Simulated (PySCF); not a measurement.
# C₄H₉NOSi₂: a tour of settings, part 2 of 2

PySCF 2.14.0. Atoms count from 0. The steps go on from the part before.

## 5. Indirect couplings: OLYP/def2-SVP

What the job is given:

```
{"job": {"kind": "j", "xc": "OLYP", "basis": "def2-SVP"}, "charge": 0, "multiplicity": 1}
N     -3.027228    -1.661731     1.552337
C     -2.403463    -1.300951     0.662635
C     -1.584993    -0.828027    -0.414830
C     -1.254485     0.683123    -0.303652
Si     0.585425     0.320537    -0.670030
O      1.697968     0.850588     0.367312
Si     2.431928     1.281558     1.758248
C     -0.151381    -1.420260    -0.392631
H     -2.082738    -1.047858    -1.362200
H     -1.827153     1.297176    -0.993975
H     -1.446388     1.055199     0.702469
H      1.102777     0.653825    -1.990177
H      3.836519     0.957442     1.531728
H      1.844734     0.505373     2.846995
H      2.187462     2.713947     1.907032
H      0.080113    -1.854818     0.579528
H      0.003907    -2.193091    -1.141238
```

With the program's defaults for keys left out, this is: OLYP/def2-SVP indirect spin-spin coupling, non-relativistic, gas phase.

The program printed:

```text
coarse grid: 15320 points
cycle   1  E = -865.9901310976  dE =  8.542e-01  |g| = 9.617e-01  |ddm| = 4.544e+00
cycle   2  E = -865.2438611875  dE =  7.463e-01  |g| = 2.084e+00  |ddm| = 3.702e+00
cycle   3  E = -866.1527735737  dE = -9.089e-01  |g| = 3.871e-01  |ddm| = 2.987e+00
cycle   4  E = -866.1825083014  dE = -2.973e-02  |g| = 1.913e-01  |ddm| = 5.301e-01
cycle   5  E = -866.1891252415  dE = -6.617e-03  |g| = 9.522e-02  |ddm| = 2.445e-01
cycle   6  E = -866.1911331749  dE = -2.008e-03  |g| = 1.846e-02  |ddm| = 1.000e-01
cycle   7  E = -866.1912190442  dE = -8.587e-05  |g| = 3.659e-03  |ddm| = 2.570e-02
cycle   8  E = -866.1912227549  dE = -3.711e-06  |g| = 7.105e-04  |ddm| = 6.387e-03
final grid: 139232 points
cycle   9  E = -866.3235422919  dE =  3.608e-06  |g| = 1.961e-02  |ddm| = 5.285e-02
cycle  10  E = -866.3232573890  dE =  2.849e-04  |g| = 4.176e-02  |ddm| = 6.008e-02
cycle  11  E = -866.3236162951  dE = -3.589e-04  |g| = 4.451e-03  |ddm| = 4.460e-02
cycle  12  E = -866.3236203235  dE = -4.028e-06  |g| = 1.579e-03  |ddm| = 4.589e-03
cycle  13  E = -866.3236208901  dE = -5.666e-07  |g| = 2.968e-04  |ddm| = 1.742e-03
cycle  14  E = -866.3236209126  dE = -2.254e-08  |g| = 6.696e-05  |ddm| = 4.805e-04
cycle  15  E = -866.3236209137  dE = -1.063e-09  |g| = 1.707e-05  |ddm| = 9.120e-05
cycle  16  E = -866.3236209138  dE = -8.413e-11  |g| = 3.668e-06  |ddm| = 3.228e-05
converged SCF energy = -866.3236209138

Indirect spin-spin couplings (Hz)
  i      j    bonds     total        FC       PSO       DSO        SD
  0 N    1 C    1    -38.798   -35.841     1.385    -0.014    -4.327
  0 N    2 C    2      4.884     4.609     0.302     0.059    -0.087
  0 N    3 C    3     -2.132    -2.106    -0.053     0.024     0.004
  0 N    4 Si   4      0.216     0.167     0.010    -0.018     0.057
  0 N    7 C    3     -2.129    -2.105    -0.053     0.024     0.005
  0 N    8 H    3     -2.891    -2.838    -0.268     0.197     0.018
  1 C    2 C    1    139.169   140.620    -1.764     0.312         -
  1 C    3 C    2     -7.045    -6.967    -0.141     0.063         -
  1 C    4 Si   3    -16.422   -16.407    -0.057     0.013     0.029
  1 C    5 O    4     -0.636    -0.633    -0.012     0.009         -
  1 C    7 C    2     -7.010    -6.932    -0.141     0.062         -
  1 C    8 H    2    -13.722   -13.673    -0.115     0.065         -
  1 C    9 H    3      1.842     1.863     0.084    -0.105         -
  1 C   10 H    3      9.243     9.034    -0.164     0.373         -
  1 C   11 H    4      1.896     2.032     0.140    -0.276         -
  1 C   15 H    3      9.227     9.018    -0.163     0.372         -
  1 C   16 H    3      1.835     1.856     0.084    -0.106         -
  2 C    3 C    1     53.880    53.052     0.555     0.273         -
  2 C    4 Si   2     10.810    10.636     0.165    -0.056     0.065
  2 C    5 O    3     -2.622    -2.764     0.114     0.028         -
  2 C    7 C    1     53.948    53.116     0.559     0.273         -
  2 C    8 H    1    169.880   168.311     0.399     1.169         -
  2 C    9 H    2     -5.119    -5.360     0.258    -0.017         -
  2 C   10 H    2     -7.525    -7.809     0.253     0.032         -
  2 C   11 H    3     -0.235    -0.078     0.059    -0.217         -
  2 C   15 H    2     -7.541    -7.825     0.252     0.032         -
  2 C   16 H    2     -5.125    -5.366     0.259    -0.018         -
  3 C    4 Si   1    -52.255   -51.513     0.256    -0.127    -0.872
  3 C    5 O    2     -4.142    -3.999    -0.153     0.009         -
  3 C    6 Si   3      0.162     0.152    -0.013     0.020     0.003
  3 C    7 C    2      6.479     6.560    -0.136     0.054         -
  3 C    8 H    2     -6.536    -6.810     0.300    -0.026         -
  3 C    9 H    1    163.073   161.415     0.736     0.921         -
  3 C   10 H    1    156.307   154.603     0.714     0.990         -
  3 C   11 H    2      8.043     8.285     0.003    -0.245         -
  3 C   12 H    4      0.304     0.471     0.091    -0.257         -
  3 C   14 H    4      0.249     0.264    -0.007    -0.008         -
  3 C   15 H    3     -0.104    -0.031     0.085    -0.158         -
  3 C   16 H    3      9.357     9.515     0.205    -0.364         -
  4 Si   5 O    1    -12.315    -7.025    -5.446     0.080     0.077
  4 Si   6 Si   2     -2.952    -3.088    -0.059    -0.056     0.251
  4 Si   7 C    1    -53.411   -52.682     0.266    -0.127    -0.868
  4 Si   8 H    3     -1.306    -1.473     0.026     0.082     0.058
  4 Si   9 H    2      4.987     5.307    -0.184     0.080    -0.216
  4 Si  10 H    2      5.557     5.923    -0.246     0.026    -0.146
  4 Si  11 H    1   -214.529  -214.908     1.157    -0.441    -0.337
  4 Si  12 H    3     -2.452    -2.507    -0.118     0.228    -0.055
  4 Si  13 H    3      0.253     0.187    -0.038     0.119    -0.016
  4 Si  14 H    3     -0.736    -0.792    -0.079     0.176    -0.040
  4 Si  15 H    2      5.676     6.039    -0.245     0.026    -0.145
  4 Si  16 H    2      5.025     5.342    -0.181     0.081    -0.217
  5 O    6 Si   1     -3.849    -0.195    -4.007     0.063     0.290
  5 O    7 C    2     -4.799    -4.646    -0.162     0.008         -
  5 O    8 H    4     -0.257    -0.437    -0.013     0.194         -
  5 O    9 H    3     -1.228    -1.295    -0.085     0.152         -
  5 O   10 H    3     -1.117    -1.044    -0.009    -0.063         -
  5 O   11 H    2    -16.893   -17.054     0.102     0.060         -
  5 O   12 H    2    -10.743   -10.781    -0.024     0.062         -
  5 O   13 H    2     -5.811    -5.870    -0.047     0.106         -
  5 O   14 H    2     -8.136    -8.176    -0.039     0.080         -
  5 O   15 H    3     -1.063    -0.996     0.000    -0.067         -
  5 O   16 H    3     -1.302    -1.365    -0.086     0.149         -
  6 Si   7 C    3      0.168     0.162    -0.023     0.024     0.006
  6 Si  11 H    3     -2.706    -2.762    -0.152     0.269    -0.061
  6 Si  12 H    1   -200.711  -201.157     1.020    -0.256    -0.317
  6 Si  13 H    1   -191.871  -192.190     0.889    -0.265    -0.305
  6 Si  14 H    1   -196.721  -197.137     0.980    -0.259    -0.305
  7 C    8 H    2     -6.506    -6.779     0.301    -0.027         -
  7 C    9 H    3      9.368     9.527     0.205    -0.364         -
  7 C   10 H    3     -0.091    -0.018     0.085    -0.158         -
  7 C   11 H    2      7.988     8.233     0.004    -0.249         -
  7 C   14 H    4      0.537     0.681     0.083    -0.227         -
  7 C   15 H    1    156.595   154.901     0.706     0.988         -
  7 C   16 H    1    163.235   161.579     0.737     0.920         -
  8 H    9 H    3      7.514     7.070    -0.121     0.565         -
  8 H   10 H    3      5.814     6.360     1.619    -2.165         -
  8 H   12 H    6     -0.448    -0.007     0.459    -0.901         -
  8 H   13 H    6     -0.242     0.024     0.493    -0.759         -
  8 H   14 H    6     -0.365     0.007     0.456    -0.827         -
  8 H   15 H    3      5.834     6.381     1.621    -2.168         -
  8 H   16 H    3      7.507     7.066    -0.116     0.556         -
  9 H   10 H    2    -14.853   -14.887     1.875    -1.842         -
  9 H   11 H    3      1.090     1.199     0.091    -0.200         -
  9 H   12 H    5     -0.589    -0.010     0.465    -1.044         -
  9 H   13 H    5     -0.289     0.020     0.424    -0.733         -
  9 H   15 H    4     -1.797    -1.134     1.314    -1.977         -
  9 H   16 H    4      2.701     3.155     0.998    -1.451         -
 10 H   11 H    3      0.744     1.950     0.821    -2.027         -
 10 H   12 H    5     -0.636     0.005     0.281    -0.922         -
 10 H   13 H    5      0.375     0.058    -0.417     0.734         -
 10 H   14 H    5      0.223     0.041    -0.299     0.481         -
 10 H   15 H    4      0.794     0.764     0.227    -0.197         -
 10 H   16 H    4     -1.796    -1.133     1.313    -1.976         -
 11 H   12 H    4     -0.509    -0.171     0.253    -0.591         -
 11 H   13 H    4     -0.461     0.500     0.544    -1.505         -
 11 H   14 H    4     -0.700    -0.228     0.310    -0.782         -
 11 H   15 H    3      0.781     1.995     0.824    -2.038         -
 11 H   16 H    3      1.081     1.200     0.096    -0.216         -
 12 H   13 H    2      7.711     9.450     0.558    -2.296         -
 12 H   14 H    2      7.312     9.098     0.587    -2.373         -
 12 H   15 H    5     -0.179     0.021     0.002    -0.203         -
 12 H   16 H    5     -0.299    -0.014     0.276    -0.561         -
 13 H   14 H    2      7.989     9.687     0.546    -2.243         -
 13 H   15 H    5      0.616     0.105    -0.598     1.109         -
 13 H   16 H    5     -0.176     0.017     0.351    -0.545         -
 14 H   15 H    5     -0.537    -0.028     0.226    -0.735         -
 14 H   16 H    5     -0.611    -0.032     0.504    -1.083         -
 15 H   16 H    2    -14.868   -14.898     1.876    -1.846         -
```

Run time: 29 s. Hardware: 1 thread of AMD EPYC 9R14, shared host; peak memory 0.61 GiB.

The basis is not made for couplings: without tight functions at the nuclei these values are rough.

Couplings of 1 Hz or more over one to four bonds, nine at most for each number, with means over like pairs (isotopes 13C, 1H, 15N, 17O, 29Si):

```tsv
pair	bonds	J (Hz)	Fermi contact (Hz)	dihedral (°)
Si4–H11	1	-214.5	-214.9	–
Si6–H12	1	-196.4	-196.8	–
C2–H8	1	169.9	168.3	–
C3–H9	1	163.2	161.5	–
C3–H10	1	156.5	154.8	–
C1–C2	1	139.2	140.6	–
C2–C3	1	53.9	53.1	–
C3–Si4	1	-52.8	-52.1	–
N0–C1	1	-38.8	-35.8	–
O5–H11	2	-16.9	-17.1	–
H9–H10	2	-14.9	-14.9	–
C1–H8	2	-13.7	-13.7	–
C2–Si4	2	10.8	10.6	–
O5–H12	2	-8.2	-8.3	–
C3–H11	2	8.0	8.3	–
H12–H13	2	7.7	9.4	–
C2–H10	2	-7.5	-7.8	–
C1–C3	2	-7.0	-6.9	–
C1–Si4	3	-16.4	-16.4	–
C3–H16	3	9.4	9.5	–
C1–H10	3	9.2	9.0	17
H8–H9	3	7.5	7.1	18
H8–H10	3	5.8	6.4	139
N0–H8	3	-2.9	-2.8	–
Si6–H11	3	-2.7	-2.8	169
C2–O5	3	-2.6	-2.8	–
N0–C3	3	-2.1	-2.1	–
H9–H16	4	2.7	3.2	–
C1–H11	4	1.9	2.0	–
H9–H15	4	-1.8	-1.1	–
```

Means hide unlike values in this fixed geometry: O5–H12 from -10.7 to -5.8 Hz. They hold only if the pairs exchange fast.

The spin-dipole term was solved for some atoms only; pairs without it lack that part.

The response was solved for the nuclei of C, H, N, Si alone, so couplings that need other nuclei can be missing.

Quadrupole couplings from the field gradients of the same density:

```tsv
atom	isotope	eQq/h (MHz)	η
O5	17O	-6.293	0.06
N0	14N	-3.503	0.03
```

Joined with the shifts from before (PBE0/pcSseg-1, scaled to CDCl3 for protons on carbon, raw for the others), the couplings predict the line list below for 500 MHz.

¹H NMR δ 5.36 (t, J = 1.1 Hz, 1H), 5.24 (s, 3H), 2.47 (m, 1H), 2.12 (m, 2H), 2.08 (m, 2H).

## 6. Shielding tensors: KT3/pcSseg-0

Same as in step 5 but for these lines:

```diff
@@ -1,2 +1,2 @@
-{"job": {"kind": "j", "xc": "OLYP", "basis": "def2-SVP"}, "charge": 0, "multiplicity": 1}
+{"job": {"kind": "nmr", "xc": "KT3", "basis": "pcSseg-0", "pop": true, "scf": {"max_cycle": 3}}, "charge": 0, "multiplicity": 1}
 N     -3.027228    -1.661731     1.552337
```

Level: GIAO KT3/pcSseg-0 NMR shielding, non-relativistic, gas phase.

The program printed:

```text
final grid: 139232 points
cycle   1  E = -874.2491716698  dE =  9.196e-01  |g| = 9.911e-01  |ddm| = 4.861e+00
cycle   2  E = -873.3546890913  dE =  8.945e-01  |g| = 2.241e+00  |ddm| = 5.902e+00
cycle   3  E = -874.4129689503  dE = -1.058e+00  |g| = 3.590e-01  |ddm| = 5.043e+00
SCF not converged, last energy = -874.4129689503
```

It took 3.4 s on 1 thread of AMD EPYC 9R14, shared host; peak memory 0.49 GiB.

**What went wrong.** The cap of 3 cycles ended the SCF at a gradient of 3.6e-01. Cure: raise the cap. Numbers printed on the way are no properties of the molecule.

## 7. Run by run: NMR shifts

Shifts (ppm) of some atoms, chosen among heavy atoms and hydrogens apart, means over like atoms, with basis size and wall time:

```tsv
run	C1	H11	H12	N0	Si4	Si6	O5	functions	time
PBE0/pcSseg-1	129.2	5.36	5.24	295.2	-13.6	-40.1	36.8	195	24 s
wB97X/pcSseg-0	140.3	5.76	5.69	298.9	-28.2	-75.1	-15.8	98	12 s
```

## 8. What came out

The summary covers parts 1 to 2.

| quantity | value |
| --- | --- |
| ¹³C shifts against TMS (PBE0/pcSseg-1, means over atoms taken as alike) | 129.2, 31.9, 13.7 ppm |
| ¹H shifts against TMS (PBE0/pcSseg-1, means over atoms taken as alike) | 5.36, 5.24, 2.51, 2.14, 2.10 ppm |
| ¹⁵N shifts against NH3 (PBE0/pcSseg-1) | 295.2 ppm |
| ²⁹Si shifts against TMS (PBE0/pcSseg-1) | -13.6, -40.1 ppm |
| ¹⁷O shifts against H2O (PBE0/pcSseg-1) | 36.8 ppm |
| lowest singlet (PBE0/def2-SVPD) | 6.78 eV (183 nm), f = 0.000 |
| brightest single state of those computed | state 5, 7.31 eV, f = 0.146 |
| lowest triplet | 6.30 eV |
| largest coupling of the table (OLYP/def2-SVP) | ¹J(Si,H) Si4–H11, -214.5 Hz |
| range of the shift of O5 | -15.8 to 36.8 ppm |
| property runs in this session | 5, of which 1 failed and 0 gave unsound results |

In words: Single values in the summary come from the first sound run of each kind (PBE0/pcSseg-1; PBE0/def2-SVPD; OLYP/def2-SVP), which need not be the best level. At PBE0/pcSseg-1: The widest tensor belongs to N0: span 462 ppm, with a paramagnetic part of -368 ppm. The lowest singlet, at 6.78 eV, is HOMO→LUMO 0.93 and is dark; of the 6 states computed, the strongest absorption comes from state 5 at 7.31 eV. The lowest triplet lies 0.49 eV below the lowest singlet (triplets in Tamm-Dancoff, singlets in full TDDFT). In the run at OLYP/def2-SVP, the largest coupling of the table is Si4–H11, -214.5 Hz, of which the Fermi-contact term gives -214.9 Hz. Couplings across rotatable bonds belong to this one conformer; where others are populated, the observed values are averages. In ppm, O5 moves most: its shift spreads over 52.5 ppm, from -15.8 (wB97X/pcSseg-0) to 36.8 (PBE0/pcSseg-1). Couplings from bases without tight functions are rough.
